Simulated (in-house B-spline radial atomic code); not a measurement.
# Bh⁵⁸⁺: excited configurations

How much energy does it take to promote electrons of Bh⁵⁸⁺ to other shells? Each configuration is solved by itself and compared with the reference.

The numbers are computed with in-house B-spline radial atomic code version 1 (Dirac-Hartree-Fock, average of configuration, Fermi nucleus, basis-set limit), except any that are marked as measured or tabulated.

### Step 1. The atom as given

| Quantity | Value |
| --- | --- |
| element | bohrium (Z = 107) |
| charge | +58 |
| electrons | 49 |
| configuration | [Kr] 4d10 4f3 |
| Hamiltonian | Dirac-Coulomb |
| nucleus | Fermi, rms radius 5.973 fm |

Outer shells as boxes (Hund's rule):

[Kr] 4d10 4f3
```
[Kr] core
4d [↑↓][↑↓][↑↓][↑↓][↑↓]
4f [↑ ][↑ ][↑ ][  ][  ][  ][  ]
```

The boxes draw the filling by Hund's rule, which heavy ions in jj coupling don't follow; these runs average over all states of the configuration.

The configuration is taken from the isoelectronic series, and need not be the lowest at this charge.

Settings of the run:

```ini
Z = 107
electrons = 49.0
configuration = [Kr] 4d10 4f3
hamiltonian = dirac
method = hf
spin_polarised = False
nucleus = fermi
rms_radius = 5.973322202599964
mass_number = 270
atomic_mass = 270.133366
speed_of_light = 137.035999084
```

The reference is known from an earlier run: -39289.451670 hartree in all. Up to eight levels, counted from the top:

| orbital | occupation | energy (eV) | <r> (bohr) |
| --- | --- | --- | --- |
| 3d5/2 | 6 | -8463.11 | 0.1156 |
| 4s1/2 | 2 | -5287.15 | 0.2381 |
| 4p1/2 | 2 | -5063.70 | 0.2332 |
| 4p3/2 | 4 | -4410.74 | 0.2663 |
| 4d3/2 | 4 | -4069.00 | 0.2549 |
| 4d5/2 | 6 | -3951.61 | 0.2637 |
| 4f5/2 | 1.28571 | -3566.80 | 0.2371 |
| 4f7/2 | 1.71429 | -3530.63 | 0.2410 |

### Step 2. [Kr] 4d9 4f3 5p1

Settings: those of step 1 with these lines changed.

```diff
@@ -2,3 +2,3 @@
 electrons = 49.0
-configuration = [Kr] 4d10 4f3
+configuration = [Kr] 4d9 4f3 5p1
 hamiltonian = dirac
```

Results of the run (chosen fields of its result record, rounded):

```text
{
  "status": "converged",
  "iterations": 8,
  "energy [hartree]": {"total": -39238.7078734, "kinetic": 54167.4335479, "nuclear": -100880.139749, "coulomb": 7956.04290618, "exact_exchange": -482.044578224},
  "breit [hartree]": {"gaunt": 72.16179, "retardation": -7.303774, "frequency_dependence": -2.080792},
  "qed [hartree]": {"self_energy": 68.11726, "uehling": -22.16391, "wichmann_kroll": 1.360879},
  "recoil [hartree]": 0.04243056,
  "total_with_corrections [hartree]": -39128.5739909,
  "orbitals [hartree, bohr; first row names the columns]": [
    ["name", "occ", "eps", "<r>"],
    ["1s1/2", 2.0, -6369.7533, 0.010697],
    ["2s1/2", 2.0, -1364.5976, 0.04392],
    ["2p1/2", 2.0, -1326.8054, 0.034595],
    ["2p3/2", 4.0, -1018.102, 0.047052],
    ["3s1/2", 2.0, -445.20823, 0.11493],
    ["3p1/2", 2.0, -427.83957, 0.1068],
    ["3p3/2", 4.0, -352.19572, 0.12819],
    ["3d3/2", 4.0, -326.02609, 0.1097],
    ["3d5/2", 6.0, -312.40343, 0.11566],
    ["4s1/2", 2.0, -195.22544, 0.23768],
    ["4p1/2", 2.0, -186.9994, 0.23274],
    ["4p3/2", 4.0, -162.88412, 0.26571],
    ["4d3/2", 3.6, -150.4583, 0.25406],
    ["4d5/2", 5.4, -146.11751, 0.2628],
    ["4f5/2", 1.2857, -132.02653, 0.23622],
    ["4f7/2", 1.7143, -130.68636, 0.24008],
    ["5p1/2", 0.33333, -102.57796, 0.41969],
    ["5p3/2", 0.66667, -92.910081, 0.46521]
  ],
  "sum_r [bohr^k]": {"-1": 943.3603, "1": 7.958302, "2": 1.989239},
  "energy_minus_base [hartree]": 50.7437961,
  "energy_minus_base_with_corrections [hartree]": 50.7381422
}
```

Wall time 0.65 s (1 thread, shared host).

energy_minus_base is the energy less that of the reference run.

### Step 3. [Kr] 4d10 4f2 6g1

Settings: those of step 2 with these lines changed.

```diff
@@ -2,3 +2,3 @@
 electrons = 49.0
-configuration = [Kr] 4d9 4f3 5p1
+configuration = [Kr] 4d10 4f2 6g1
 hamiltonian = dirac
```

Main fields:

```text
{
  "status": "converged",
  "iterations": 8,
  "energy [hartree]": {"total": -39209.4156634, "kinetic": 54127.87844, "nuclear": -100767.190436, "coulomb": 7914.6003723, "exact_exchange": -484.704039536},
  "breit [hartree]": {"gaunt": 72.13242, "retardation": -7.296592, "frequency_dependence": -2.075457},
  "qed [hartree]": {"self_energy": 68.09927, "uehling": -22.15954, "wichmann_kroll": 1.360537},
  "recoil [hartree]": 0.04251447,
  "total_with_corrections [hartree]": -39099.3125112,
  "orbitals [hartree, bohr; first row names the columns]": [
    ["name", "occ", "eps", "<r>"],
    ["1s1/2", 2.0, -6370.7232, 0.010697],
    ["2s1/2", 2.0, -1365.5048, 0.043922],
    ["2p1/2", 2.0, -1327.7004, 0.034597],
    ["2p3/2", 4.0, -1019.0179, 0.047057],
    ["3s1/2", 2.0, -446.26536, 0.11492],
    ["3p1/2", 2.0, -428.87844, 0.1068],
    ["3p3/2", 4.0, -353.22633, 0.12817],
    ["3d3/2", 4.0, -327.06798, 0.10956],
    ["3d5/2", 6.0, -313.44928, 0.1155],
    ["4s1/2", 2.0, -196.10521, 0.23749],
    ["4p1/2", 2.0, -187.90875, 0.23255],
    ["4p3/2", 4.0, -163.72667, 0.26535],
    ["4d3/2", 4.0, -151.20769, 0.25381],
    ["4d5/2", 6.0, -146.84992, 0.26255],
    ["4f5/2", 0.85714, -132.95909, 0.23571],
    ["4f7/2", 1.1429, -131.61001, 0.23956],
    ["6g7/2", 0.44444, -50.253766, 0.70443],
    ["6g9/2", 0.55556, -50.137628, 0.70697]
  ],
  "sum_r [bohr^k]": {"-1": 942.3046, "1": 8.227704, "2": 2.334379},
  "energy_minus_base [hartree]": 80.0360061,
  "energy_minus_base_with_corrections [hartree]": 79.9996219
}
```

Run time: 0.8 s. Hardware: 1 thread, shared host.

### Step 4. Run with [Kr] 4d10 4f2 6f1

Settings: those of step 3 with these lines changed.

```diff
@@ -2,3 +2,3 @@
 electrons = 49.0
-configuration = [Kr] 4d10 4f2 6g1
+configuration = [Kr] 4d10 4f2 6f1
 hamiltonian = dirac
```

Main fields:

```text
{
  "status": "converged",
  "iterations": 8,
  "energy [hartree]": {"total": -39212.548388, "kinetic": 54131.0515116, "nuclear": -100773.874897, "coulomb": 7915.02647262, "exact_exchange": -484.751474714},
  "breit [hartree]": {"gaunt": 72.14755, "retardation": -7.300222, "frequency_dependence": -2.075326},
  "qed [hartree]": {"self_energy": 68.09817, "uehling": -22.15926, "wichmann_kroll": 1.36052},
  "recoil [hartree]": 0.04246288,
  "total_with_corrections [hartree]": -39102.434488,
  "orbitals [hartree, bohr; first row names the columns]": [
    ["name", "occ", "eps", "<r>"],
    ["1s1/2", 2.0, -6370.6574, 0.010697],
    ["2s1/2", 2.0, -1365.434, 0.043922],
    ["2p1/2", 2.0, -1327.6304, 0.034597],
    ["2p3/2", 4.0, -1018.9474, 0.047057],
    ["3s1/2", 2.0, -446.23488, 0.11494],
    ["3p1/2", 2.0, -428.84251, 0.10681],
    ["3p3/2", 4.0, -353.20954, 0.12819],
    ["3d3/2", 4.0, -327.03585, 0.10958],
    ["3d5/2", 6.0, -313.42157, 0.11552],
    ["4s1/2", 2.0, -196.14626, 0.23752],
    ["4p1/2", 2.0, -187.94732, 0.23257],
    ["4p3/2", 4.0, -163.77076, 0.26537],
    ["4d3/2", 4.0, -151.24724, 0.25384],
    ["4d5/2", 6.0, -146.8907, 0.26258],
    ["4f5/2", 0.85714, -132.99395, 0.2356],
    ["4f7/2", 1.1429, -131.64621, 0.23945],
    ["6f5/2", 0.42857, -53.497203, 0.72606],
    ["6f7/2", 0.57143, -53.192996, 0.73103]
  ],
  "sum_r [bohr^k]": {"-1": 942.3671, "1": 8.251334, "2": 2.372915},
  "energy_minus_base [hartree]": 76.9032815,
  "energy_minus_base_with_corrections [hartree]": 76.8776452
}
```

It took 0.7 s on 1 thread, shared host.

Radial density 4πr²n(r) and radial functions P(r) = rR(r):

| r (bohr) | 4πr²n | 4f7/2 | 6f7/2 |
| --- | --- | --- | --- |
| 0.00116 | 64.12 | 0.0000 | 0.0000 |
| 0.00174 | 94.92 | 0.0000 | 0.0000 |
| 0.00260 | 131.2 | 0.0000 | 0.0000 |
| 0.00391 | 166.1 | 0.0000 | 0.0000 |
| 0.00586 | 184.5 | 0.0001 | 0.0001 |
| 0.00879 | 176.4 | 0.0006 | 0.0004 |
| 0.0132 | 157.7 | 0.0027 | 0.0017 |
| 0.0198 | 171.4 | 0.0112 | 0.0072 |
| 0.0296 | 211.0 | 0.0429 | 0.0273 |
| 0.0444 | 196.5 | 0.1489 | 0.0935 |
| 0.0667 | 180.8 | 0.4449 | 0.2708 |
| 0.100 | 204.4 | 1.0648 | 0.5984 |
| 0.150 | 115.1 | 1.8869 | 0.8337 |
| 0.225 | 110.7 | 2.1876 | 0.2688 |
| 0.337 | 54.66 | 1.3906 | -0.9225 |
| 0.506 | 2.984 | 0.3639 | -0.2355 |
| 0.759 | 2.136 | 0.0284 | 1.4546 |
| 1.14 | 0.3355 | 0.0016 | 0.5858 |
| 1.71 | 0.0005079 | 0.0001 | 0.0231 |
| 2.56 | 1.973e-09 | 0.0000 | 0.0000 |

Clear maxima of the radial density (full grid of the record): 0.0059, 0.036, 0.10, 0.23, 0.76 bohr.

X-ray form factor of the spherical density:

| sinθ/λ (1/Å) | f (electrons) |
| --- | --- |
| 0 | 49.000 |
| 0.1 | 48.826 |
| 0.2 | 48.317 |
| 0.3 | 47.507 |
| 0.4 | 46.445 |
| 0.6 | 43.775 |
| 0.8 | 40.664 |
| 1 | 37.319 |
| 1.4 | 30.469 |
| 1.8 | 24.439 |
| 2.5 | 17.722 |
| 4 | 11.654 |
| 6 | 6.735 |

### Step 5. Configuration [Kr] 4d9 4f3 8s1

Settings: those of step 4 with these lines changed.

```diff
@@ -2,3 +2,3 @@
 electrons = 49.0
-configuration = [Kr] 4d10 4f2 6f1
+configuration = [Kr] 4d9 4f3 8s1
 hamiltonian = dirac
```

Main fields:

```text
{
  "status": "converged",
  "iterations": 8,
  "energy [hartree]": {"total": -39177.4704614, "kinetic": 54097.958715, "nuclear": -100677.089479, "coulomb": 7882.78129348, "exact_exchange": -481.120990891},
  "breit [hartree]": {"gaunt": 72.03795, "retardation": -7.284243, "frequency_dependence": -2.073758},
  "qed [hartree]": {"self_energy": 68.12052, "uehling": -22.16939, "wichmann_kroll": 1.361091},
  "recoil [hartree]": 0.04243513,
  "total_with_corrections [hartree]": -39067.4358523,
  "orbitals [hartree, bohr; first row names the columns]": [
    ["name", "occ", "eps", "<r>"],
    ["1s1/2", 2.0, -6371.6523, 0.010697],
    ["2s1/2", 2.0, -1366.3345, 0.043917],
    ["2p1/2", 2.0, -1328.5627, 0.034593],
    ["2p3/2", 4.0, -1019.8145, 0.047048],
    ["3s1/2", 2.0, -446.77071, 0.11491],
    ["3p1/2", 2.0, -429.4042, 0.10678],
    ["3p3/2", 4.0, -353.72457, 0.12816],
    ["3d3/2", 4.0, -327.59629, 0.10967],
    ["3d5/2", 6.0, -313.96287, 0.11562],
    ["4s1/2", 2.0, -196.58092, 0.23752],
    ["4p1/2", 2.0, -188.34853, 0.23258],
    ["4p3/2", 4.0, -164.18638, 0.26542],
    ["4d3/2", 3.6, -151.79651, 0.25371],
    ["4d5/2", 5.4, -147.44414, 0.26243],
    ["4f5/2", 1.2857, -133.39726, 0.23583],
    ["4f7/2", 1.7143, -132.05244, 0.23968],
    ["8s1/2", 1.0, -34.886062, 1.2704]
  ],
  "sum_r [bohr^k]": {"-1": 941.4629, "1": 8.771775, "2": 3.555322},
  "energy_minus_base [hartree]": 111.981208,
  "energy_minus_base_with_corrections [hartree]": 111.876281
}
```

It took 0.69 s on 1 thread, shared host.

### Step 6. Configuration [Kr] 4d10 4f2 8d1

Settings: those of step 5 with these lines changed.

```diff
@@ -2,3 +2,3 @@
 electrons = 49.0
-configuration = [Kr] 4d9 4f3 8s1
+configuration = [Kr] 4d10 4f2 8d1
 hamiltonian = dirac
```

Main fields:

```text
{
  "status": "converged",
  "iterations": 8,
  "energy [hartree]": {"total": -39190.0236951, "kinetic": 54109.1823225, "nuclear": -100693.909403, "coulomb": 7879.24580325, "exact_exchange": -484.5424178},
  "breit [hartree]": {"gaunt": 72.14781, "retardation": -7.299172, "frequency_dependence": -2.075674},
  "qed [hartree]": {"self_energy": 68.10005, "uehling": -22.15951, "wichmann_kroll": 1.360536},
  "recoil [hartree]": 0.04245348,
  "total_with_corrections [hartree]": -39079.9071996,
  "orbitals [hartree, bohr; first row names the columns]": [
    ["name", "occ", "eps", "<r>"],
    ["1s1/2", 2.0, -6371.4081, 0.010697],
    ["2s1/2", 2.0, -1366.2065, 0.043923],
    ["2p1/2", 2.0, -1328.3968, 0.034597],
    ["2p3/2", 4.0, -1019.7227, 0.047058],
    ["3s1/2", 2.0, -447.01602, 0.11493],
    ["3p1/2", 2.0, -429.62435, 0.1068],
    ["3p3/2", 4.0, -353.98207, 0.12818],
    ["3d3/2", 4.0, -327.81472, 0.10957],
    ["3d5/2", 6.0, -314.19917, 0.1155],
    ["4s1/2", 2.0, -196.85236, 0.23744],
    ["4p1/2", 2.0, -188.65614, 0.23249],
    ["4p3/2", 4.0, -164.45682, 0.26525],
    ["4d3/2", 4.0, -151.94164, 0.2537],
    ["4d5/2", 6.0, -147.57976, 0.26243],
    ["4f5/2", 0.85714, -133.70058, 0.2356],
    ["4f7/2", 1.1429, -132.35041, 0.23944],
    ["8d3/2", 0.4, -31.02152, 1.3786],
    ["8d5/2", 0.6, -30.645687, 1.3961]
  ],
  "sum_r [bohr^k]": {"-1": 941.6198, "1": 8.909111, "2": 3.930371},
  "energy_minus_base [hartree]": 99.4279744,
  "energy_minus_base_with_corrections [hartree]": 99.4049335
}
```

Wall time 1.2 s (1 thread, shared host).

### Step 7. All configurations in order

| net move | configuration | energy above the reference (eV) | with Breit, QED, recoil (eV) | largest <r> (bohr) |
| --- | --- | --- | --- | --- |
| 4d → 5p | [Kr] 4d9 4f3 5p1 | 1380.81 | 1380.66 | 0.465 |
| 4f → 6f | [Kr] 4d10 4f2 6f1 | 2092.64 | 2091.95 | 0.731 |
| 4f → 6g | [Kr] 4d10 4f2 6g1 | 2177.89 | 2176.90 | 0.707 |
| 4f → 8d | [Kr] 4d10 4f2 8d1 | 2705.57 | 2704.95 | 1.40 |
| 4d → 8s | [Kr] 4d9 4f3 8s1 | 3047.16 | 3044.31 | 1.27 |

Quantum defects of the promoted electron, δ = n − ζ/√(−2ε) with ζ = 59 and ε its orbital energy in hartree:

| promotion | δ |
| --- | --- |
| 4d → 5p | 0.745 |
| 4f → 6f | 0.287 |
| 4f → 6g | 0.111 |
| 4f → 8d | 0.482 |
| 4d → 8s | 0.937 |

What this shows: The lowest of them is 4d → 5p at 1380.81 eV and the highest 4d → 8s at 3047.16 eV. Of those tabulated, the defect is largest for 8s (0.94) and least for 6g (0.11); at this charge much of the defect is relativistic. Two partly filled shells share a symmetry and can mix in the average, which may lower the energy, for: 4f → 6f. These are averages over configurations, without correlation, not spectroscopic levels.
